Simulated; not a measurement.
# Ga: one candidate of a structure search, part 3 of 4

Where does this trial cell of Ga go when cell and atoms are let free, and does the end survive a random kick?

DFT PBE, scalar-relativistic, plane waves, PAW.

## (4) Relaxation on the finer mesh

The end of the coarse run is the new start.

File input.yaml:

```yaml
crystal:
  lattice:
    - [2.8554981934, 0.0, 0.0]
    - [-1.4277490967, 2.4729339759, 0.0]
    - [0.0, 0.0, 28.42017296]
  atoms:
    - { symbol: Ga, position: [0.0, 0.0, 0.3449744972] }
    - { symbol: Ga, position: [0.0, 0.0, 0.2531921651] }
  periodic: [true, true, false]
basis:
  ecutwfc: 420
kpoints:
  mp_grid: { grid: [24, 24, 1] }
hamiltonian:
  xc: pbe
scf:
  occupations: { method: gaussian, width: 0.1 }
output:
  forces: true
  stress: true
  eigenvalues: true
  write_density: true
  write_potential: true
  elf: true
  volumetric_format: npy
relax:
  adjacent_minimum: "off"
  f_tol: 0.01
  max_steps: 80
  cell: { stress_2d_tol: 0.02 }
```

On the command line:

```bash
$ dft run input.yaml --threads 1 --pin off --max-ram 2048MiB --backend cpu --events-out ev --progress --plain --runs-dir out
```

Output:

```text
Warning: RAYON_NUM_THREADS=1 ignored (pool sized by the plan → 1); use --threads N
Engine: dft, aarch64-unknown-linux-gnu
Pseudopotentials: kind: paw
Pseudopotential: Ga, paw, valence charge 13, recommended cutoff 420 eV (normal), Ga.paw
Functional definition: PBE
  parameter kappa = 0.804
  parameter beta = 0.06672455060314922
  exchange = pbe_x(kappa = kappa, mu = beta*pi^2/3)
  correlation = pbe_c(beta = beta)
Crystal: 2 atoms, lattice volume = 200.688 Å³
Basis set: ecut = 420 eV, 3947 PW (Γ), exchange–correlation on 40×40×384 points (8 copies of the dense FFT grid, shifted against one another)
Bands: 17, of which v1, the nominal top of the filled ones, is band 13 counted from 1 (12 counted from 0)
Symmetry: 24 space group operations
Space group: P6/mmm (ITA 191), of the structure as read, at distance tolerance 5.9e-5 Å
k-points: 61 of 576
Non-local potential: Ga, projectors of the file, l = 0: 2, l = 1: 2, l = 2: 3, l = 3: 1
PAW form: soft (Blöchl's): semilocal exchange-correlation on the pseudo side does not see the compensation charge
PAW one-centre angular grid: Ga, 590 points (default); XC on 64 Gauss nodes
Initial density: superposition of atomic densities (neutral atoms: chi_scale 0, normalization atom), corrected by the library's trained network
Initial wavefunctions: pseudopotential atomic-orbital guess
Functional: x = pbe(κ = 0.804, μ = 0.2195149727645171), c = pbe(β = 0.06672455060314922)
SCF iter   1: F=—  HF=-7565.640361 eV  |F-HF|=—  |Δ(HF+E_count)|=         —  Δρ=9.30e-4  dr2=2.76e-3  ethr=1.77e-3  ⟨swp⟩=8.7  Hψ=6287  notcnv=0
preconditioner: auto → LDOS  [metal: Δε(μ)=0.015 eV  Ē_g=15.927 eV  σ=0.100 eV  W_gap=0.09  n_scr=16 (ndim 8)  ℏωp=13.4 eV  f_vac=0.758  D(μ)=1.34/eV (n_scr^D=8)  β→1.0]
SCF iter   2: F=—  HF=-7565.640596 eV  |F-HF|=—  |Δ(HF+E_count)|=   2.35e-4  Δρ=8.19e-4  dr2=2.96e-3  ethr=1.06e-5  ⟨swp⟩=3.0  Hψ=3364  notcnv=0
SCF iter   3: F=—  HF=-7565.639899 eV  |F-HF|=—  |Δ(HF+E_count)|=   6.97e-4  Δρ=1.49e-4  dr2=3.84e-5  ethr=1.06e-5  ⟨swp⟩=2.0  Hψ=1939  notcnv=0
SCF iter   4: F=—  HF=-7565.639903 eV  |F-HF|=—  |Δ(HF+E_count)|=   3.67e-6  Δρ=1.51e-4  dr2=2.52e-5  ethr=1.48e-7  ⟨swp⟩=3.3  Hψ=2626  notcnv=0
SCF iter   5: F=—  HF=-7565.639890 eV  |F-HF|=—  |Δ(HF+E_count)|=   1.37e-5  Δρ=3.68e-5  dr2=2.87e-6  ethr=9.69e-8  ⟨swp⟩=2.1  Hψ=1893  notcnv=0
SCF iter   6: F=—  HF=-7565.639891 eV  |F-HF|=—  |Δ(HF+E_count)|=   1.92e-6  Δρ=8.69e-6  dr2=2.82e-7  ethr=1.10e-8  ⟨swp⟩=2.6  Hψ=2049  notcnv=0
iter 7 did not close the SCF: its close was put off until two iterations running show no level that it waits for move by more than its bar (scf_convergence_deferred on its scf_iter line)
SCF iter   7: F=-7565.639892 eV  HF=-7565.639892 eV  |F-HF|=8.91e-9  |Δ(HF+E_count)|=   4.77e-7  Δρ=2.06e-6  dr2=1.60e-8  ethr=3.85e-10  ⟨swp⟩=17.6  Hψ=11091  notcnv=0
iter 8 did not close the SCF: its close was put off until two iterations running show no level that it waits for move by more than its bar (scf_convergence_deferred on its scf_iter line)
SCF iter   8: F=-7565.639892 eV  HF=-7565.639892 eV  |F-HF|=1.06e-9  |Δ(HF+E_count)|=   2.93e-9  Δρ=3.36e-7  dr2=5.80e-10  ethr=6.16e-11  ⟨swp⟩=8.9  Hψ=8101  notcnv=0
SCF iter   9: F=-7565.639892 eV  HF=-7565.639892 eV  |F-HF|=1.51e-10  |Δ(HF+E_count)|=   1.20e-9  Δρ=4.05e-8  dr2=4.23e-12  ethr=2.23e-12  ⟨swp⟩=7.6  Hψ=7177  notcnv=0
SCF 1 converged in 9 iterations: F = -7565.639892 eV  dr2 = 4.23e-12
relax step   1: F+E_penalty+E_count = -7565.63989191 eV  Δ(F+E_penalty+E_count) = +0.000e0 eV  max|allowed force component| = 2.967e-1 eV/Å  Δτ_max = 0.0000 Å  P = -1.198 N/m  Ω = 200.688 Å³  fix = [c, alpha, beta]  reactions: c -0.000 N/m  (9 SCF iters, dr2 threshold 1.00e-7 eV, accepted)
Crystal: 2 atoms, lattice volume = 196.978 Å³
Basis set: ecut = 420 eV, 3911 PW (Γ), exchange–correlation on 40×40×384 points (8 copies of the dense FFT grid, shifted against one another)
Initial density: handed on by an earlier stage of this run
Initial wavefunctions: those handed on with the density
iter 1 solved again at ethr=1.30e-5 eV; its pass at ethr=3.10e-3 eV (dr2=3.38e-3 eV) is discarded
SCF iter   1: F=—  HF=-7565.660913 eV  |F-HF|=—  |Δ(HF+E_count)|=         —  Δρ=1.22e-3  dr2=3.42e-3  ethr=1.30e-5  ⟨swp⟩=2.7  Hψ=7989  notcnv=0
preconditioner: auto → LDOS  [metal: Δε(μ)=0.040 eV  Ē_g=15.930 eV  σ=0.100 eV  W_gap=0.22  n_scr=16 (ndim 8)  ℏωp=13.5 eV  f_vac=0.750  D(μ)=1.33/eV (n_scr^D=8)  β→1.0]
SCF iter   2: F=—  HF=-7565.660212 eV  |F-HF|=—  |Δ(HF+E_count)|=   7.01e-4  Δρ=6.25e-4  dr2=1.75e-3  ethr=1.30e-5  ⟨swp⟩=2.3  Hψ=2067  notcnv=0
SCF iter   3: F=—  HF=-7565.659996 eV  |F-HF|=—  |Δ(HF+E_count)|=   2.16e-4  Δρ=1.54e-4  dr2=9.49e-5  ethr=6.71e-6  ⟨swp⟩=3.1  Hψ=2061  notcnv=0
SCF iter   4: F=—  HF=-7565.660016 eV  |F-HF|=—  |Δ(HF+E_count)|=   1.92e-5  Δρ=4.33e-5  dr2=4.54e-6  ethr=3.65e-7  ⟨swp⟩=3.1  Hψ=2287  notcnv=0
SCF iter   5: F=—  HF=-7565.660019 eV  |F-HF|=—  |Δ(HF+E_count)|=   3.54e-6  Δρ=4.01e-5  dr2=2.33e-6  ethr=1.75e-8  ⟨swp⟩=2.8  Hψ=2201  notcnv=0
iter 6 did not close the SCF: its close was put off until two iterations running show no level that it waits for move by more than its bar (scf_convergence_deferred on its scf_iter line)
SCF iter   6: F=-7565.660018 eV  HF=-7565.660017 eV  |F-HF|=1.87e-7  |Δ(HF+E_count)|=   1.69e-6  Δρ=5.68e-6  dr2=6.70e-8  ethr=7.69e-10  ⟨swp⟩=14.5  Hψ=11789  notcnv=0
iter 7 did not close the SCF: its close was put off until two iterations running show no level that it waits for move by more than its bar (scf_convergence_deferred on its scf_iter line)
SCF iter   7: F=-7565.660018 eV  HF=-7565.660018 eV  |F-HF|=6.76e-9  |Δ(HF+E_count)|=   2.04e-7  Δρ=9.17e-7  dr2=4.80e-9  ethr=2.58e-10  ⟨swp⟩=10.6  Hψ=8904  notcnv=0
SCF iter   8: F=-7565.660018 eV  HF=-7565.660018 eV  |F-HF|=1.83e-9  |Δ(HF+E_count)|=   7.75e-9  Δρ=2.10e-7  dr2=1.45e-10  ethr=1.85e-11  ⟨swp⟩=8.6  Hψ=7428  notcnv=0
SCF 2 converged in 8 iterations: F = -7565.660018 eV  dr2 = 1.45e-10
relax step   2: F+E_penalty+E_count = -7565.66001771 eV  Δ(F+E_penalty+E_count) = -2.013e-2 eV  max|allowed force component| = 3.528e-2 eV/Å  Δτ_max = 0.0417 Å  P = -0.374 N/m  Ω = 196.978 Å³  energy of the carried Pulay correction = +2.172e-4 eV  fix = [c, alpha, beta]  reactions: c -0.000 N/m  (8 SCF iters, dr2 threshold 2.00e-7 eV, accepted)
Crystal: 2 atoms, lattice volume = 195.573 Å³
Basis set: ecut = 420 eV, 3887 PW (Γ), exchange–correlation on 40×40×384 points (8 copies of the dense FFT grid, shifted against one another)
iter 1 solved again at ethr=4.13e-7 eV; its pass at ethr=3.10e-3 eV (dr2=1.07e-4 eV) is discarded
SCF iter   1: F=—  HF=-7565.661148 eV  |F-HF|=—  |Δ(HF+E_count)|=         —  Δρ=2.16e-4  dr2=1.23e-4  ethr=4.13e-7  ⟨swp⟩=3.6  Hψ=7784  notcnv=0
preconditioner: auto → LDOS  [metal: Δε(μ)=0.044 eV  Ē_g=15.926 eV  σ=0.100 eV  W_gap=0.24  n_scr=16 (ndim 8)  ℏωp=13.5 eV  f_vac=0.751  D(μ)=1.50/eV (n_scr^D=10)  β→1.0]
SCF iter   2: F=—  HF=-7565.661119 eV  |F-HF|=—  |Δ(HF+E_count)|=   2.84e-5  Δρ=1.25e-4  dr2=5.79e-5  ethr=4.13e-7  ⟨swp⟩=2.0  Hψ=1888  notcnv=0
SCF iter   3: F=—  HF=-7565.661118 eV  |F-HF|=—  |Δ(HF+E_count)|=   1.27e-6  Δρ=3.64e-5  dr2=4.71e-6  ethr=2.23e-7  ⟨swp⟩=2.4  Hψ=1936  notcnv=0
SCF iter   4: F=—  HF=-7565.661118 eV  |F-HF|=—  |Δ(HF+E_count)|=   3.38e-9  Δρ=1.61e-5  dr2=4.93e-7  ethr=1.81e-8  ⟨swp⟩=3.1  Hψ=2541  notcnv=0
iter 5 did not close the SCF: its close was put off until two iterations running show no level that it waits for move by more than its bar (scf_convergence_deferred on its scf_iter line)
SCF iter   5: F=-7565.661118 eV  HF=-7565.661118 eV  |F-HF|=4.19e-8  |Δ(HF+E_count)|=   1.34e-7  Δρ=4.58e-6  dr2=6.48e-8  ethr=7.69e-10  ⟨swp⟩=16.5  Hψ=10913  notcnv=0
iter 6 did not close the SCF: its close was put off until two iterations running show no level that it waits for move by more than its bar (scf_convergence_deferred on its scf_iter line)
SCF iter   6: F=-7565.661118 eV  HF=-7565.661118 eV  |F-HF|=1.06e-8  |Δ(HF+E_count)|=   6.56e-8  Δρ=1.35e-6  dr2=7.73e-9  ethr=2.49e-10  ⟨swp⟩=10.2  Hψ=8644  notcnv=0
SCF iter   7: F=-7565.661118 eV  HF=-7565.661118 eV  |F-HF|=2.31e-10  |Δ(HF+E_count)|=   1.33e-8  Δρ=1.88e-7  dr2=2.98e-10  ethr=2.97e-11  ⟨swp⟩=8.5  Hψ=7807  notcnv=0
SCF 3 converged in 7 iterations: F = -7565.661118 eV  dr2 = 2.98e-10
relax step   3: F+E_penalty+E_count = -7565.66111812 eV  Δ(F+E_penalty+E_count) = -1.100e-3 eV  max|allowed force component| = 1.018e-2 eV/Å  Δτ_max = 0.0065 Å  P = -0.102 N/m  Ω = 195.573 Å³  energy of the carried Pulay correction = +3.006e-4 eV  fix = [c, alpha, beta]  reactions: c -0.000 N/m  (7 SCF iters, dr2 threshold 2.00e-7 eV, accepted)
Crystal: 2 atoms, lattice volume = 194.922 Å³
Basis set: ecut = 420 eV, 3863 PW (Γ), exchange–correlation on 40×40×384 points (8 copies of the dense FFT grid, shifted against one another)
iter 1 solved again at ethr=5.89e-8 eV; its pass at ethr=3.10e-3 eV (dr2=1.53e-5 eV) is discarded
SCF iter   1: F=—  HF=-7565.661246 eV  |F-HF|=—  |Δ(HF+E_count)|=         —  Δρ=8.40e-5  dr2=1.85e-5  ethr=5.89e-8  ⟨swp⟩=4.0  Hψ=7735  notcnv=0
preconditioner: auto → LDOS  [metal: Δε(μ)=0.004 eV  Ē_g=15.934 eV  σ=0.100 eV  W_gap=0.02  n_scr=16 (ndim 8)  ℏωp=13.6 eV  f_vac=0.751  D(μ)=1.53/eV (n_scr^D=10)  β→1.0]
SCF iter   2: F=—  HF=-7565.661242 eV  |F-HF|=—  |Δ(HF+E_count)|=   3.55e-6  Δρ=5.02e-5  dr2=7.61e-6  ethr=5.89e-8  ⟨swp⟩=2.0  Hψ=1835  notcnv=0
SCF iter   3: F=—  HF=-7565.661243 eV  |F-HF|=—  |Δ(HF+E_count)|=   6.20e-7  Δρ=1.81e-5  dr2=8.32e-7  ethr=2.93e-8  ⟨swp⟩=2.6  Hψ=1930  notcnv=0
SCF iter   4: F=—  HF=-7565.661243 eV  |F-HF|=—  |Δ(HF+E_count)|=   8.33e-8  Δρ=6.86e-6  dr2=1.32e-7  ethr=3.20e-9  ⟨swp⟩=2.9  Hψ=2306  notcnv=0
iter 5 did not close the SCF: its close was put off until two iterations running show no level that it waits for move by more than its bar (scf_convergence_deferred on its scf_iter line)
SCF iter   5: F=-7565.661243 eV  HF=-7565.661243 eV  |F-HF|=2.26e-8  |Δ(HF+E_count)|=   9.89e-9  Δρ=1.53e-6  dr2=1.02e-8  ethr=6.25e-11  ⟨swp⟩=13.7  Hψ=11046  notcnv=0
iter 6 did not close the SCF: its close was put off until two iterations running show no level that it waits for move by more than its bar (scf_convergence_deferred on its scf_iter line)
SCF iter   6: F=-7565.661243 eV  HF=-7565.661243 eV  |F-HF|=3.51e-9  |Δ(HF+E_count)|=   2.17e-8  Δρ=4.69e-7  dr2=1.27e-9  ethr=3.92e-11  ⟨swp⟩=8.6  Hψ=7579  notcnv=0
SCF iter   7: F=-7565.661243 eV  HF=-7565.661243 eV  |F-HF|=5.46e-12  |Δ(HF+E_count)|=   3.85e-9  Δρ=6.80e-8  dr2=4.59e-11  ethr=4.90e-12  ⟨swp⟩=7.8  Hψ=6985  notcnv=0
SCF 4 converged in 7 iterations: F = -7565.661243 eV  dr2 = 4.59e-11
relax step   4: F+E_penalty+E_count = -7565.66124279 eV  Δ(F+E_penalty+E_count) = -1.247e-4 eV  max|allowed force component| = 3.548e-3 eV/Å  Δτ_max = 0.0022 Å  P = +0.023 N/m  Ω = 194.922 Å³  energy of the carried Pulay correction = +3.394e-4 eV  fix = [c, alpha, beta]  reactions: c +0.000 N/m  (7 SCF iters, dr2 threshold 1.63e-8 eV, accepted)
Crystal: 2 atoms, lattice volume = 195.010 Å³
iter 1 solved again at ethr=6.93e-9 eV; its pass at ethr=3.10e-3 eV (dr2=1.80e-6 eV) is discarded
SCF iter   1: F=—  HF=-7565.661241 eV  |F-HF|=—  |Δ(HF+E_count)|=         —  Δρ=1.81e-5  dr2=1.89e-6  ethr=6.93e-9  ⟨swp⟩=3.0  Hψ=6824  notcnv=0
preconditioner: auto → LDOS  [metal: Δε(μ)=0.004 eV  Ē_g=15.933 eV  σ=0.100 eV  W_gap=0.02  n_scr=16 (ndim 8)  ℏωp=13.6 eV  f_vac=0.751  D(μ)=1.53/eV (n_scr^D=10)  β→1.0]
SCF iter   2: F=—  HF=-7565.661243 eV  |F-HF|=—  |Δ(HF+E_count)|=   1.55e-6  Δρ=1.63e-5  dr2=8.94e-7  ethr=6.93e-9  ⟨swp⟩=2.2  Hψ=1863  notcnv=0
SCF iter   3: F=—  HF=-7565.661243 eV  |F-HF|=—  |Δ(HF+E_count)|=   6.79e-8  Δρ=3.46e-6  dr2=5.34e-8  ethr=3.44e-9  ⟨swp⟩=3.2  Hψ=2358  notcnv=0
SCF iter   4: F=—  HF=-7565.661243 eV  |F-HF|=—  |Δ(HF+E_count)|=   3.82e-9  Δρ=2.05e-6  dr2=1.64e-8  ethr=2.05e-10  ⟨swp⟩=2.4  Hψ=2019  notcnv=0
iter 5 did not close the SCF: its close was put off until two iterations running show no level that it waits for move by more than its bar (scf_convergence_deferred on its scf_iter line)
SCF iter   5: F=-7565.661243 eV  HF=-7565.661243 eV  |F-HF|=1.44e-9  |Δ(HF+E_count)|=   4.74e-9  Δρ=4.93e-7  dr2=7.90e-10  ethr=3.14e-12  ⟨swp⟩=11.8  Hψ=9959  notcnv=0
iter 6 did not close the SCF: its close was put off until two iterations running show no level that it waits for move by more than its bar (scf_convergence_deferred on its scf_iter line)
SCF iter   6: F=-7565.661243 eV  HF=-7565.661243 eV  |F-HF|=5.09e-10  |Δ(HF+E_count)|=   1.18e-9  Δρ=1.18e-7  dr2=3.33e-11  ethr=3.04e-12  ⟨swp⟩=7.7  Hψ=7164  notcnv=0
iter 7 did not close the SCF: its close was put off until two iterations running show no level that it waits for move by more than its bar (scf_convergence_deferred on its scf_iter line)
SCF iter   7: F=-7565.661243 eV  HF=-7565.661243 eV  |F-HF|=4.55e-11  |Δ(HF+E_count)|=  5.15e-10  Δρ=1.87e-8  dr2=3.74e-13  ethr=1.00e-12  ⟨swp⟩=7.3  Hψ=6470  notcnv=0
SCF iter   8: F=-7565.661243 eV  HF=-7565.661243 eV  |F-HF|=6.28e-11  |Δ(HF+E_count)|=  8.19e-12  Δρ=3.22e-9  dr2=1.80e-14  ethr=1.00e-12  ⟨swp⟩=5.0  Hψ=4899  notcnv=0
SCF 5 converged in 8 iterations: F = -7565.661243 eV  dr2 = 1.80e-14
relax step   5: F+E_penalty+E_count = -7565.66124277 eV  Δ(F+E_penalty+E_count) = +1.677e-8 eV  max|allowed force component| = 1.528e-3 eV/Å  Δτ_max = 0.0005 Å  P = +0.004 N/m  Ω = 195.010 Å³  energy of the carried Pulay correction = +3.342e-4 eV  fix = [c, alpha, beta]  reactions: c +0.000 N/m  (8 SCF iters, accepted)
Initial wavefunctions: pseudopotential atomic-orbital guess (no wavefunctions were taken with the density)
iter 1 solved again at ethr=2.49e-7 eV; its pass at ethr=3.10e-3 eV (dr2=6.49e-5 eV) is discarded
SCF iter   1: F=—  HF=-7565.660883 eV  |F-HF|=—  |Δ(HF+E_count)|=         —  Δρ=1.58e-5  dr2=1.70e-7  ethr=2.49e-7  ⟨swp⟩=5.2  Hψ=10513  notcnv=0
preconditioner: auto → LDOS  [metal: Δε(μ)=0.004 eV  Ē_g=15.932 eV  σ=0.100 eV  W_gap=0.02  n_scr=16 (ndim 8)  ℏωp=13.6 eV  f_vac=0.751  D(μ)=1.53/eV (n_scr^D=10)  β→1.0]
SCF iter   2: F=—  HF=-7565.660902 eV  |F-HF|=—  |Δ(HF+E_count)|=   1.94e-5  Δρ=1.72e-5  dr2=2.81e-7  ethr=6.56e-10  ⟨swp⟩=3.7  Hψ=2701  notcnv=0
SCF iter   3: F=—  HF=-7565.660902 eV  |F-HF|=—  |Δ(HF+E_count)|=   3.09e-7  Δρ=7.73e-6  dr2=6.93e-8  ethr=6.56e-10  ⟨swp⟩=2.0  Hψ=1851  notcnv=0
SCF iter   4: F=—  HF=-7565.660902 eV  |F-HF|=—  |Δ(HF+E_count)|=   7.77e-8  Δρ=1.98e-6  dr2=4.51e-9  ethr=2.66e-10  ⟨swp⟩=2.3  Hψ=2025  notcnv=0
SCF iter   5: F=—  HF=-7565.660902 eV  |F-HF|=—  |Δ(HF+E_count)|=   4.78e-9  Δρ=3.48e-7  dr2=2.22e-10  ethr=1.73e-11  ⟨swp⟩=2.9  Hψ=2387  notcnv=0
SCF iter   6: F=—  HF=-7565.660902 eV  |F-HF|=—  |Δ(HF+E_count)|=  1.95e-10  Δρ=5.67e-8  dr2=8.55e-12  ethr=1.00e-12  ⟨swp⟩=2.4  Hψ=1964  notcnv=0
SCF iter   7: F=-7565.660902 eV  HF=-7565.660902 eV  |F-HF|=1.46e-11  |Δ(HF+E_count)|=  6.46e-11  Δρ=1.21e-8  dr2=2.41e-13  ethr=1.00e-12  ⟨swp⟩=10.3  Hψ=7265  notcnv=0
SCF 6 converged in 7 iterations: F = -7565.660902 eV  dr2 = 2.41e-13
relax step   6: F+E_penalty+E_count = -7565.66090181 eV  Δ(F+E_penalty+E_count) = +3.410e-4 eV  max|allowed force component| = 1.551e-3 eV/Å  Δτ_max = 0.0000 Å  P = +0.006 N/m  Ω = 195.010 Å³  fix = [c, alpha, beta]  reactions: c +0.000 N/m  stress off target by 5.69e-3 N/m on what of the cell is left free  SCF on the basis re-selected at this cell (its energy is not comparable with the rows above)  (7 SCF iters)
basis re-selected at this cell: Δ(F+E_penalty+E_count) = +3.410e-4 eV, ΔP = +0.001 N/m vs the last step (what re-selecting the basis moved, of the pressure what is left beyond the Pulay correction that the steps carried, after the strain that the cell walked since its last selection, with what the two solves' SCF thresholds leave and, on support functions, any second-order correction that the steps lacked; it is no measure of the basis error at this ecutwfc). This SCF's stress stands 5.69e-3 N/m from its target on what of the cell is left free (relax.cell.stress_2d_tol is 2.00e-2 N/m) and its largest allowed force component is 1.55e-3 eV/Å (relax.f_tol is 1.00e-2 eV/Å): within both
SCF converged after 7 iterations
Free energy (F): -7565.660902 eV
Harris-Foulkes:  -7565.660902 eV  (|F-HF|=1.46e-11)
Internal energy: -7565.653238 eV  (E = F + TS)
E sigma→0 (E₀):  -7565.657070 eV
Entropy (-TS):   -0.007664 eV (-3.832 meV/atom)
Fermi energy:    -4.070325 eV
--- Per-component energies (eV) ---
  E_band       = -426.201570
  E_kinetic    = 228.746833
  E_local      = -52462.510492  (includes V_loc(G=0)·N_el)
  E_nonlocal   = 843.755739
  E_hartree    = 25944.653620
  E_xc         = -138.231583
  E_vxc        = -115.467901  (∫ρ·V_xc dr)
  E_paw        = -3970.325243  (= ΣΔE_a)
  E_vpaw       = -810.032735  (= ΣTr[D̂ρ^β])
  E_aug_tail   = -0.000218  (compensation charges beyond the density's cutoff)
  E_ewald      = 21988.258108
  E_smearing   = -0.007664  (= −TS)
  E_closure    = 0.000000  (closes the sum)
  Σ components = -7565.660902   (vs F -7565.660902, Δ=0.00e0)
--- Forces (eV/Å), atoms counted from 1 ---
  atom   1  Ga    -0.00000000    -0.00000000     0.00155090
  atom   2  Ga     0.00000000     0.00000000    -0.00155090
  max |Σ_I F_I| component: 0.00e0 eV/Å
--- 2D stress c σ (N/m, compression-positive) ---
        0.005685       0.000000       0.000000
       -0.000000       0.005685       0.000000
        0.000000       0.000000       0.000000
  P = ½ c Tr σ = 0.0057 N/m
--- Band table (eV; the first three rows and the last of 61) ---
  k-point 0: bands = ["-19.0991", "-18.9476", "-18.8987", "-18.8987", "-18.8857", "-18.8857", "-18.7518", "-18.7518", "-18.6827", "-18.6827", "-14.3625", "-12.2156", "-6.8188", "-2.7863", "-0.4600 (-0.4679°)", "0.0873", "0.7986"]
  k-point 1: bands = ["-19.0954", "-18.9427", "-18.9005", "-18.8936", "-18.8872", "-18.8807", "-18.7562", "-18.7526", "-18.6858", "-18.6833", "-14.3185", "-12.1738", "-6.7722", "-2.7422", "-0.4165 (-0.4244°)", "0.1314", "0.8421"]
  k-point 2: bands = ["-19.0850", "-18.9311", "-18.9054", "-18.8889", "-18.8788", "-18.8662", "-18.7690", "-18.7550", "-18.6948", "-18.6851", "-14.1864", "-12.0478", "-6.6328", "-2.6100", "-0.2862 (-0.2941°)", "0.2636", "0.9726"]
  k-point 60: bands = ["-18.9112", "-18.9112", "-18.8865", "-18.8075", "-18.8075", "-18.8049", "-18.8049", "-18.7825", "-18.7825", "-18.6531", "-6.7869", "-4.9736", "-4.9736", "-4.3083", "-3.3003", "-3.3003", "-0.4504"]
  ° read free of the cell's end (the report's vacuum.weakly_bound_levels)
--- Relaxed structure (5 steps of the walk, 5 accepted, 1 SCFs on fresh bases) ---
  F+E_penalty+E_count = -7565.66090181 eV   max|allowed force component| = 1.551e-3 eV/Å   (the final SCF, on the basis selected at the relaxed cell)
  cell:  # Å, volume = 195.0096 Å³
    - [2.8148116212989414, 0.0, 0.0]
    - [-1.4074058106494707, 2.4376983709125457, 0.0]
    - [0.0, 0.0, 28.42017296]
  atoms:
    - { symbol: Ga, position: [0.0, 0.0, 0.34676393354043333] }
    - { symbol: Ga, position: [0.0, 0.0, 0.2514027287595667] }
```

Run time: 98 s. Hardware: 1 thread of Arm Neoverse V2, shared host; peak memory 0.51 GiB.

The steps of the relaxation:

```
step  energy from step 1 (eV/cell)  largest force component (eV/Å)  area (Å²)
   1                        0.0000                          0.2967      7.061
   2                       -0.0201                          0.0353      6.931
   3                       -0.0212                          0.0102      6.881
   4                       -0.0214                          0.0035      6.859
   5                       -0.0214                          0.0015      6.862
   6                       -0.0210                          0.0016      6.862
```

Step 1 is the start. The plane-wave basis is chosen anew at step 6, where the geometry repeats and the energy can jump.

```
                                                 before            after
                                 a (Å)            2.855            2.815
                                 b (Å)            2.855            2.815
                                 γ (°)            120.0            120.0
                        area (Å²/atom)             3.53             3.43
thickness between outermost nuclei (Å)             2.61             2.71
                 shortest distance (Å)            2.608            2.710
                           layer group  p6/mmm (No. 80)  p6/mmm (No. 80)
```

Density in a lattice plane of the grid's cell (edges 2.81 and 28.42 Å, at 0.000 of the third edge), which holds Ga.

Values in e/Å³, 12 rows by 6 columns:
```
-0.01  0.00  0.00  0.00  0.00  0.00
 0.00  0.00  0.00  0.00  0.00  0.00
 0.00  0.00  0.00  0.00  0.00  0.00
 0.00  0.00  0.00  0.00  0.00  0.00
 0.00  0.00  0.00  0.00  0.00  0.00
 0.00  0.00  0.00  0.00  0.00  0.00
 0.02  0.01  0.01  0.01  0.01  0.01
13.00  2.44  0.33  0.18  0.33  2.44
47.80  6.60  0.43  0.22  0.43  6.60
-0.01  0.00  0.00  0.00  0.00  0.00
-0.01  0.00  0.00  0.00  0.00  0.00
-0.01  0.00  0.00  0.00  0.00  0.00
```
Columns run along the first of these edges and rows up along the second, over one cell in 6 and 12 even steps from the bottom left corner. Atoms in the plane (fractional): Ga at (0.00, 0.35), Ga at (0.00, 0.25).

ELF in the same plane.

Values, 12 rows by 6 columns:
```
0.00 0.00 0.00 0.00 0.00 0.00
0.00 0.00 0.00 0.00 0.00 0.00
0.00 0.00 0.00 0.00 0.00 0.00
0.00 0.00 0.00 0.00 0.00 0.00
0.00 0.00 0.00 0.00 0.00 0.00
0.00 0.00 0.00 0.00 0.00 0.00
0.24 0.19 0.11 0.08 0.11 0.19
0.04 0.18 0.29 0.34 0.29 0.18
0.46 0.10 0.30 0.41 0.30 0.10
0.07 0.06 0.04 0.03 0.04 0.06
0.00 0.00 0.00 0.00 0.00 0.00
0.00 0.00 0.00 0.00 0.00 0.00
```
Columns run along the first of these edges and rows up along the second, over one cell in 6 and 12 even steps from the bottom left corner. Atoms in the plane (fractional): Ga at (0.00, 0.35), Ga at (0.00, 0.25).

Both are smooth fields of the valence electrons: close to the nuclei they are not physical.

Outside the cores ELF peaks at 0.52 on the Ga–Ga line, 1.3 Å from Ga; 0.47 beside Ga, off the lines to its neighbours, 1.4 Å from Ga.

[end of part 3 of 4]
